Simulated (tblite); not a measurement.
# C26H15F17O3S2: the cost of one run

Computed with tblite 0.8.0 and PySCF 2.14.0 and routines of our own; the level stands in each step. Atoms count from 0.

## (1) The starting structure

63 atoms, charge 0, multiplicity 1; geometry from: force field, distance geometry or constructed start.

## (2) Geometry optimisation with GFN2-xTB

Job settings and geometry (Å):

```
{"job": {"kind": "relax", "xc": "GFN2-xTB", "basis": "xTB"}, "charge": 0, "multiplicity": 1}
O      3.121400     0.097800    -3.811000
S      2.511800     1.416600    -3.589600
O      3.496100     2.488400    -3.412900
O      1.459900     1.412800    -2.572700
C      1.668300     1.795700    -5.134900
F      0.683500     2.753800    -4.980400
F      0.997600     0.711200    -5.655400
C      2.648100     2.309100    -6.176000
F      3.145500     3.533100    -5.864700
F      1.911000     2.546400    -7.325800
C      3.773600     1.363800    -6.553000
F      3.273000     0.107600    -6.760300
F      4.707700     1.247800    -5.577700
C      4.489700     1.778500    -7.838300
F      5.432000     0.834400    -8.136000
F      3.604100     1.708700    -8.879700
C      5.163800     3.145800    -7.882200
F      5.740300     3.281800    -9.120300
F      4.233500     4.133600    -7.823900
C      6.234100     3.361100    -6.827100
F      5.655100     3.475300    -5.606200
F      7.028900     2.253500    -6.766900
C      7.127200     4.563700    -7.076500
F      8.049100     4.631000    -6.077900
F      7.859900     4.371600    -8.220100
C      6.368700     5.873200    -7.168800
F      5.583300     6.101500    -6.103900
F      7.238400     6.921100    -7.249300
F      5.601800     5.951200    -8.280200
C     -1.006900     3.080800     2.683900
C     -0.174000     1.972300     2.821000
C      0.253200     1.266200     1.695000
C     -0.145100     1.655500     0.409100
S      0.352900     0.851100    -1.124400
C     -1.022800    -0.296300    -1.342100
C     -1.099600    -0.953000    -2.580100
C     -2.131100    -1.857100    -2.857100
C     -3.105500    -2.107500    -1.896800
C     -3.050600    -1.463300    -0.664500
C     -2.024000    -0.552900    -0.387400
C      1.612700    -0.278700    -0.498700
C      2.925800     0.225400    -0.427100
C      3.981400    -0.559000     0.022600
C      3.744400    -1.876500     0.410300
C      2.449500    -2.396600     0.340300
C      1.393200    -1.603700    -0.123100
C     -0.970800     2.781500     0.285200
C     -1.406200     3.489700     1.413100
H     -1.339300     3.628600     3.558400
H      0.141400     1.654300     3.814200
H      0.899300     0.400700     1.860500
H     -0.340500    -0.767300    -3.340700
H     -2.169300    -2.358200    -3.816600
H     -3.914100    -2.811200    -2.108800
H     -3.814300    -1.651400     0.087100
H     -2.020500    -0.072500     0.584500
H      3.129900     1.251600    -0.732300
H      4.983000    -0.139100     0.076500
H      4.561800    -2.495800     0.770300
H      2.265600    -3.425500     0.632800
H      0.406000    -2.056700    -0.156900
H     -1.289200     3.115500    -0.701000
H     -2.048700     4.354700     1.292900
```

Run with:

```console
OMP_NUM_THREADS=8 python large_run.py task.json out
```

One launch serves the whole session: the jobs run in the order shown.

**Question.** How long does this first job take on 8 threads of Arm Neoverse V1, shared host, and how much memory does it need?

About 13 s, with a peak of 0.19 GiB.
